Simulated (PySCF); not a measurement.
# C₃H₆B₂O: spin-spin couplings at several levels of theory, part 2 of 4

PySCF 2.14.0. Atoms count from 0. The steps go on from the part before.

### 6 Spin-spin couplings: PBE0/pcJ-1

What the job is given:

```
{"job": {"kind": "j", "xc": "PBE0", "basis": "pcJ-1"}, "charge": 0, "multiplicity": 1}
B      3.108940     0.469836     0.597054
O      2.095686    -0.047141    -0.094645
B      1.055899    -0.564348    -0.766958
C     -0.370571    -0.321493    -0.292220
C     -1.527260    -0.150445     0.057082
C     -2.899806     0.060066     0.473283
H      3.511163     1.574165     0.306272
H      3.593967    -0.185616     1.492289
H      1.293532    -1.222559    -1.753941
H     -3.487240    -0.866953     0.382956
H     -3.380268     0.822083    -0.160846
H     -2.955703     0.404845     1.517414
```

Method: PBE0/pcJ-1 indirect spin-spin coupling, non-relativistic, gas phase.

Output:

```text
coarse grid: 10240 points
cycle   1  E = -242.4467670843  dE =  5.683e-01  |g| = 6.366e-01  |ddm| = 2.997e+00
cycle   2  E = -242.2967454881  dE =  1.500e-01  |g| = 1.089e+00  |ddm| = 1.011e+00
cycle   3  E = -242.5202618218  dE = -2.235e-01  |g| = 1.620e-01  |ddm| = 6.816e-01
cycle   4  E = -242.5255143581  dE = -5.253e-03  |g| = 7.579e-02  |ddm| = 1.656e-01
cycle   5  E = -242.5266432594  dE = -1.129e-03  |g| = 3.809e-02  |ddm| = 6.574e-02
cycle   6  E = -242.5269811080  dE = -3.378e-04  |g| = 2.533e-03  |ddm| = 2.617e-02
cycle   7  E = -242.5269825531  dE = -1.445e-06  |g| = 8.538e-04  |ddm| = 2.725e-03
final grid: 99480 points
cycle   8  E = -242.5726191387  dE = -1.093e-04  |g| = 8.180e-03  |ddm| = 2.285e-02
cycle   9  E = -242.5726027541  dE =  1.638e-05  |g| = 1.261e-02  |ddm| = 1.169e-02
cycle  10  E = -242.5726313070  dE = -2.855e-05  |g| = 1.748e-03  |ddm| = 7.309e-03
cycle  11  E = -242.5726319130  dE = -6.060e-07  |g| = 7.466e-04  |ddm| = 1.647e-03
cycle  12  E = -242.5726320198  dE = -1.069e-07  |g| = 3.497e-04  |ddm| = 6.362e-04
cycle  13  E = -242.5726320484  dE = -2.857e-08  |g| = 3.775e-05  |ddm| = 2.310e-04
cycle  14  E = -242.5726320488  dE = -4.176e-10  |g| = 6.039e-06  |ddm| = 3.856e-05
converged SCF energy = -242.5726320488

Indirect spin-spin couplings (Hz)
  i      j    bonds     total        FC       PSO       DSO        SD
  0 B    1 O    1    -24.512   -30.400     6.461    -0.086    -0.488
  0 B    2 B    2      5.764     5.990     0.076    -0.375     0.073
  0 B    3 C    3      1.133     1.154     0.064    -0.079    -0.007
  0 B    6 H    1    150.364   150.318    -1.084     0.626     0.503
  0 B    7 H    1    149.933   149.886    -1.081     0.627     0.501
  0 B    8 H    3      1.963     2.012     0.543    -0.612     0.020
  0 B   10 H    6     -0.291    -0.270     0.151    -0.174     0.002
  1 O    2 B    1    -29.753   -34.833     5.694    -0.117    -0.497
  1 O    3 C    2     -2.658    -2.817     0.166    -0.008         -
  1 O    4 C    3     -2.049    -2.321     0.243     0.029         -
  1 O    5 C    4      0.738     0.733    -0.014     0.020         -
  1 O    6 H    2     -4.801    -5.749     0.805     0.143         -
  1 O    7 H    2     -4.666    -5.614     0.805     0.142         -
  1 O    8 H    2     -6.851    -7.608     0.642     0.115         -
  1 O    9 H    5     -1.464    -1.476    -0.074     0.086         -
  1 O   10 H    5     -0.774    -0.801    -0.047     0.074         -
  1 O   11 H    5     -2.111    -2.149    -0.010     0.048         -
  2 B    3 C    1    110.707   112.046    -1.803     0.260     0.205
  2 B    4 C    2     22.894    20.709     1.574    -0.128     0.739
  2 B    5 C    3      2.078     1.916     0.171    -0.072     0.062
  2 B    6 H    3      1.849     1.882     0.501    -0.560     0.025
  2 B    7 H    3      1.794     1.826     0.496    -0.554     0.026
  2 B    8 H    1    154.247   153.933    -1.113     0.906     0.521
  2 B    9 H    4     -2.102    -2.101     0.216    -0.222     0.005
  2 B   10 H    4     -1.663    -1.661     0.215    -0.226     0.010
  2 B   11 H    4     -2.179    -2.202     0.259    -0.246     0.010
  3 C    4 C    1    160.082   154.071     5.893     0.118         -
  3 C    5 C    2      9.629    10.035    -0.263    -0.143         -
  3 C    6 H    4     -1.851    -1.843     0.128    -0.136         -
  3 C    7 H    4     -1.860    -1.852     0.126    -0.134         -
  3 C    8 H    2     15.303    15.503    -0.109    -0.090         -
  3 C    9 H    3      4.716     4.454     0.681    -0.419         -
  3 C   10 H    3      4.166     3.917     0.663    -0.414         -
  3 C   11 H    3      5.003     4.743     0.676    -0.416         -
  4 C    5 C    1     69.583    71.475    -2.049     0.158         -
  4 C    6 H    5      0.380     0.376     0.145    -0.140         -
  4 C    7 H    5      0.383     0.379     0.144    -0.139         -
  4 C    8 H    3      3.739     3.192     0.851    -0.304         -
  4 C    9 H    2    -12.210   -12.001     0.025    -0.233         -
  4 C   10 H    2    -12.589   -12.436     0.069    -0.221         -
  4 C   11 H    2    -12.175   -11.931    -0.004    -0.239         -
  5 C    6 H    6     -0.250    -0.238     0.089    -0.102         -
  5 C    7 H    6     -0.252    -0.239     0.088    -0.101         -
  5 C    8 H    4     -0.589    -0.595     0.200    -0.194         -
  5 C    9 H    1    131.176   129.502     1.143     0.531         -
  5 C   10 H    1    129.392   127.686     1.172     0.534         -
  5 C   11 H    1    132.281   130.625     1.125     0.531         -
  6 H    7 H    2     16.047    16.074     2.005    -2.032         -
  6 H    8 H    4     -2.559    -2.437     0.983    -1.106         -
  6 H    9 H    7      0.226     0.285     0.477    -0.536         -
  6 H   10 H    7      0.745     0.796     0.274    -0.325         -
  6 H   11 H    7      0.203     0.250     0.214    -0.261         -
  7 H    8 H    4     -2.568    -2.445     0.977    -1.099         -
  7 H    9 H    7      0.491     0.547     0.372    -0.427         -
  7 H   10 H    7      0.639     0.697     0.433    -0.491         -
  8 H    9 H    5      1.475     1.540     0.445    -0.510         -
  8 H   10 H    5     -0.185    -0.118     0.551    -0.618         -
  8 H   11 H    5      2.360     2.425     0.804    -0.869         -
  9 H   10 H    2    -20.386   -20.428     2.816    -2.774         -
  9 H   11 H    2    -17.770   -17.811     2.877    -2.836         -
 10 H   11 H    2    -19.357   -19.398     2.837    -2.795         -
```

Wall time 21 s (1 thread of Arm Neoverse V2, shared host); peak memory 0.92 GiB.

Key values: J(C3,C4) 160.1 Hz, J(B2,H8) 154.2 Hz, J(B0,H6) 150.1 Hz (means over like pairs).

### 7 Spin-spin couplings: B97-2/pcJ-1

The job, as its differences from that of step 6:

```diff
@@ -1,2 +1,2 @@
-{"job": {"kind": "j", "xc": "PBE0", "basis": "pcJ-1"}, "charge": 0, "multiplicity": 1}
+{"job": {"kind": "j", "xc": "B97-2", "basis": "pcJ-1"}, "charge": 0, "multiplicity": 1}
 B      3.108940     0.469836     0.597054
```

Level: B97-2/pcJ-1 indirect spin-spin coupling, non-relativistic, gas phase.

Output:

```text
coarse grid: 10240 points
cycle   1  E = -242.6647052222  dE =  5.500e-01  |g| = 6.664e-01  |ddm| = 3.010e+00
cycle   2  E = -242.4781228101  dE =  1.866e-01  |g| = 1.178e+00  |ddm| = 1.073e+00
cycle   3  E = -242.7438315057  dE = -2.657e-01  |g| = 1.784e-01  |ddm| = 7.465e-01
cycle   4  E = -242.7502382139  dE = -6.407e-03  |g| = 8.528e-02  |ddm| = 1.862e-01
cycle   5  E = -242.7516780721  dE = -1.440e-03  |g| = 4.306e-02  |ddm| = 7.517e-02
cycle   6  E = -242.7521149035  dE = -4.368e-04  |g| = 3.093e-03  |ddm| = 3.018e-02
cycle   7  E = -242.7521170857  dE = -2.182e-06  |g| = 1.065e-03  |ddm| = 3.428e-03
final grid: 99480 points
cycle   8  E = -242.7916014027  dE = -1.411e-04  |g| = 6.414e-03  |ddm| = 2.248e-02
cycle   9  E = -242.7915921807  dE =  9.222e-06  |g| = 9.517e-03  |ddm| = 6.954e-03
cycle  10  E = -242.7916069955  dE = -1.481e-05  |g| = 1.071e-03  |ddm| = 4.951e-03
cycle  11  E = -242.7916072090  dE = -2.135e-07  |g| = 2.862e-04  |ddm| = 9.624e-04
cycle  12  E = -242.7916072282  dE = -1.920e-08  |g| = 1.361e-04  |ddm| = 3.509e-04
cycle  13  E = -242.7916072325  dE = -4.243e-09  |g| = 4.498e-05  |ddm| = 1.103e-04
cycle  14  E = -242.7916072330  dE = -4.964e-10  |g| = 9.062e-06  |ddm| = 4.020e-05
converged SCF energy = -242.7916072330

Indirect spin-spin couplings (Hz)
  i      j    bonds     total        FC       PSO       DSO        SD
  0 B    1 O    1    -28.193   -33.833     6.187    -0.086    -0.461
  0 B    2 B    2      5.496     5.699     0.098    -0.376     0.075
  0 B    3 C    3      1.784     1.807     0.064    -0.079    -0.007
  0 B    6 H    1    153.609   153.549    -1.061     0.623     0.498
  0 B    7 H    1    153.215   153.152    -1.058     0.624     0.496
  0 B    8 H    3      2.960     3.007     0.546    -0.613     0.019
  0 B   10 H    6     -0.254    -0.233     0.151    -0.174     0.002
  1 O    2 B    1    -32.630   -37.523     5.472    -0.117    -0.462
  1 O    3 C    2     -2.284    -2.449     0.173    -0.008         -
  1 O    4 C    3     -2.023    -2.271     0.218     0.029         -
  1 O    5 C    4      0.562     0.557    -0.015     0.020         -
  1 O    6 H    2     -4.760    -5.681     0.778     0.143         -
  1 O    7 H    2     -4.643    -5.564     0.779     0.142         -
  1 O    8 H    2     -6.611    -7.350     0.624     0.115         -
  1 O    9 H    5     -1.236    -1.247    -0.075     0.086         -
  1 O   10 H    5     -0.586    -0.612    -0.048     0.074         -
  1 O   11 H    5     -1.846    -1.882    -0.011     0.048         -
  2 B    3 C    1    115.670   116.976    -1.769     0.260     0.204
  2 B    4 C    2     23.279    21.195     1.570    -0.128     0.642
  2 B    5 C    3      1.614     1.459     0.170    -0.072     0.057
  2 B    6 H    3      2.775     2.807     0.504    -0.560     0.024
  2 B    7 H    3      2.733     2.764     0.498    -0.555     0.025
  2 B    8 H    1    155.771   155.451    -1.100     0.903     0.518
  2 B    9 H    4     -1.354    -1.354     0.217    -0.222     0.006
  2 B   10 H    4     -0.760    -0.760     0.216    -0.226     0.011
  2 B   11 H    4     -1.569    -1.591     0.260    -0.246     0.009
  3 C    4 C    1    158.232   152.555     5.559     0.119         -
  3 C    5 C    2      9.376     9.766    -0.246    -0.143         -
  3 C    6 H    4     -1.674    -1.667     0.128    -0.136         -
  3 C    7 H    4     -1.684    -1.677     0.126    -0.134         -
  3 C    8 H    2     15.080    15.274    -0.103    -0.090         -
  3 C    9 H    3      5.035     4.782     0.672    -0.419         -
  3 C   10 H    3      4.493     4.253     0.654    -0.414         -
  3 C   11 H    3      5.308     5.057     0.667    -0.416         -
  4 C    5 C    1     69.081    70.917    -1.994     0.157         -
  4 C    6 H    5      0.449     0.445     0.145    -0.140         -
  4 C    7 H    5      0.453     0.449     0.143    -0.139         -
  4 C    8 H    3      3.758     3.225     0.837    -0.304         -
  4 C    9 H    2    -11.011   -10.811     0.035    -0.234         -
  4 C   10 H    2    -11.416   -11.270     0.076    -0.222         -
  4 C   11 H    2    -10.954   -10.722     0.007    -0.240         -
  5 C    6 H    6     -0.197    -0.184     0.089    -0.102         -
  5 C    7 H    6     -0.199    -0.185     0.088    -0.101         -
  5 C    8 H    4     -0.451    -0.456     0.199    -0.194         -
  5 C    9 H    1    124.841   123.200     1.111     0.530         -
  5 C   10 H    1    123.063   121.392     1.139     0.532         -
  5 C   11 H    1    125.937   124.314     1.093     0.530         -
  6 H    7 H    2     16.333    16.361     2.006    -2.034         -
  6 H    8 H    4     -2.011    -1.890     0.984    -1.106         -
  6 H    9 H    7      0.188     0.246     0.478    -0.536         -
  6 H   10 H    7      0.655     0.705     0.274    -0.325         -
  6 H   11 H    7      0.166     0.213     0.214    -0.261         -
  7 H    8 H    4     -2.019    -1.897     0.978    -1.100         -
  7 H    9 H    7      0.425     0.480     0.372    -0.427         -
  7 H   10 H    7      0.560     0.617     0.434    -0.491         -
  8 H    9 H    5      1.352     1.417     0.445    -0.510         -
  8 H   11 H    5      2.109     2.173     0.805    -0.870         -
  9 H   10 H    2    -17.567   -17.611     2.822    -2.778         -
  9 H   11 H    2    -15.213   -15.255     2.883    -2.840         -
 10 H   11 H    2    -16.648   -16.691     2.843    -2.799         -
```

Wall time 20 s (1 thread of Arm Neoverse V2, shared host); peak memory 0.92 GiB.

This run: J(C3,C4) 158.2 Hz, J(B2,H8) 155.8 Hz, J(B0,H6) 153.4 Hz (means over like pairs).

### 8 Spin-spin couplings: CAM-B3LYP/pcJ-1

The job, as its differences from that of step 7:

```diff
@@ -1,2 +1,2 @@
-{"job": {"kind": "j", "xc": "B97-2", "basis": "pcJ-1"}, "charge": 0, "multiplicity": 1}
+{"job": {"kind": "j", "xc": "CAM-B3LYP", "basis": "pcJ-1"}, "charge": 0, "multiplicity": 1}
 B      3.108940     0.469836     0.597054
```

With the program's defaults for keys left out, this is: CAM-B3LYP/pcJ-1 indirect spin-spin coupling, non-relativistic, gas phase.

Output:

```text
coarse grid: 10240 points
cycle   1  E = -242.6078009882  dE =  6.750e-01  |g| = 6.709e-01  |ddm| = 2.999e+00
cycle   2  E = -242.5405936639  dE =  6.721e-02  |g| = 9.442e-01  |ddm| = 8.428e-01
cycle   3  E = -242.6943145157  dE = -1.537e-01  |g| = 8.915e-02  |ddm| = 5.133e-01
cycle   4  E = -242.6957784565  dE = -1.464e-03  |g| = 4.931e-02  |ddm| = 9.140e-02
cycle   5  E = -242.6963020585  dE = -5.236e-04  |g| = 2.042e-02  |ddm| = 4.336e-02
cycle   6  E = -242.6963936378  dE = -9.158e-05  |g| = 2.445e-03  |ddm| = 1.329e-02
cycle   7  E = -242.6963954188  dE = -1.781e-06  |g| = 5.433e-04  |ddm| = 3.676e-03
final grid: 99480 points
cycle   8  E = -242.7534999135  dE = -1.174e-04  |g| = 3.126e-03  |ddm| = 1.351e-02
cycle   9  E = -242.7535005930  dE = -6.795e-07  |g| = 1.642e-03  |ddm| = 3.097e-03
cycle  10  E = -242.7535011532  dE = -5.602e-07  |g| = 6.320e-04  |ddm| = 1.379e-03
cycle  11  E = -242.7535012186  dE = -6.538e-08  |g| = 3.224e-04  |ddm| = 4.972e-04
cycle  12  E = -242.7535012421  dE = -2.349e-08  |g| = 3.241e-05  |ddm| = 1.943e-04
cycle  13  E = -242.7535012423  dE = -2.198e-10  |g| = 2.565e-05  |ddm| = 3.485e-05
converged SCF energy = -242.7535012423

Indirect spin-spin couplings (Hz)
  i      j    bonds     total        FC       PSO       DSO        SD
  0 B    1 O    1    -26.028   -32.201     6.668    -0.086    -0.409
  0 B    2 B    2      6.800     6.982     0.110    -0.376     0.083
  0 B    3 C    3      0.686     0.700     0.070    -0.079    -0.004
  0 B    6 H    1    155.935   155.969    -1.077     0.613     0.431
  0 B    7 H    1    155.478   155.510    -1.075     0.614     0.429
  0 B    8 H    3      1.241     1.290     0.546    -0.613     0.018
  0 B   10 H    6     -0.256    -0.236     0.151    -0.174     0.002
  1 O    2 B    1    -30.925   -36.269     5.887    -0.116    -0.426
  1 O    3 C    2     -3.550    -3.692     0.150    -0.008         -
  1 O    4 C    3     -1.866    -2.146     0.250     0.029         -
  1 O    5 C    4      0.650     0.645    -0.015     0.020         -
  1 O    6 H    2     -6.339    -7.268     0.785     0.144         -
  1 O    7 H    2     -6.202    -7.131     0.786     0.143         -
  1 O    8 H    2     -8.299    -9.039     0.625     0.116         -
  1 O    9 H    5     -1.439    -1.451    -0.074     0.086         -
  1 O   10 H    5     -0.734    -0.761    -0.047     0.074         -
  1 O   11 H    5     -2.074    -2.112    -0.010     0.048         -
  2 B    3 C    1    112.462   113.766    -1.802     0.258     0.240
  2 B    4 C    2     23.678    21.524     1.590    -0.129     0.693
  2 B    5 C    3      1.827     1.683     0.161    -0.072     0.054
  2 B    6 H    3      1.161     1.195     0.505    -0.560     0.022
  2 B    7 H    3      1.103     1.135     0.500    -0.555     0.023
  2 B    8 H    1    159.623   159.402    -1.116     0.890     0.447
  2 B    9 H    4     -2.047    -2.045     0.214    -0.222     0.007
  2 B   10 H    4     -1.767    -1.765     0.214    -0.226     0.010
  2 B   11 H    4     -2.048    -2.070     0.257    -0.246     0.011
  3 C    4 C    1    164.877   157.717     7.047     0.114         -
  3 C    5 C    2     11.023    11.451    -0.284    -0.144         -
  3 C    6 H    4     -1.285    -1.278     0.129    -0.136         -
  3 C    7 H    4     -1.291    -1.284     0.127    -0.134         -
  3 C    8 H    2     17.501    17.707    -0.115    -0.091         -
  3 C    9 H    3      4.617     4.319     0.717    -0.420         -
  3 C   10 H    3      4.236     3.952     0.699    -0.415         -
  3 C   11 H    3      4.753     4.457     0.713    -0.417         -
  4 C    5 C    1     71.774    73.609    -1.991     0.157         -
  4 C    6 H    5      0.324     0.319     0.146    -0.141         -
  4 C    7 H    5      0.326     0.321     0.144    -0.140         -
  4 C    8 H    3      3.625     3.049     0.881    -0.305         -
  4 C    9 H    2    -11.377   -11.153     0.010    -0.234         -
  4 C   10 H    2    -11.823   -11.657     0.055    -0.221         -
  4 C   11 H    2    -11.334   -11.075    -0.019    -0.240         -
  5 C    6 H    6     -0.198    -0.185     0.088    -0.102         -
  5 C    7 H    6     -0.199    -0.186     0.088    -0.101         -
  5 C    8 H    4     -0.588    -0.591     0.197    -0.194         -
  5 C    9 H    1    136.441   134.737     1.182     0.522         -
  5 C   10 H    1    134.621   132.886     1.211     0.524         -
  5 C   11 H    1    137.523   135.837     1.164     0.522         -
  6 H    7 H    2     20.320    20.352     2.010    -2.042         -
  6 H    8 H    4     -1.762    -1.639     0.984    -1.107         -
  6 H    9 H    7      0.188     0.247     0.477    -0.536         -
  6 H   10 H    7      0.656     0.707     0.274    -0.325         -
  6 H   11 H    7      0.173     0.220     0.214    -0.261         -
  7 H    8 H    4     -1.767    -1.644     0.978    -1.101         -
  7 H    9 H    7      0.429     0.485     0.372    -0.427         -
  7 H   10 H    7      0.558     0.616     0.433    -0.491         -
  8 H    9 H    5      1.584     1.649     0.445    -0.510         -
  8 H   11 H    5      2.466     2.531     0.804    -0.870         -
  9 H   10 H    2    -20.469   -20.503     2.815    -2.781         -
  9 H   11 H    2    -17.747   -17.780     2.876    -2.844         -
 10 H   11 H    2    -19.400   -19.433     2.836    -2.803         -
```

Wall time 29 s (1 thread of Arm Neoverse V2, shared host); peak memory 1.1 GiB.

This run: J(C3,C4) 164.9 Hz, J(B2,H8) 159.6 Hz, J(B0,H6) 155.7 Hz (means over like pairs).

(Part 2 of 4 ends here.)
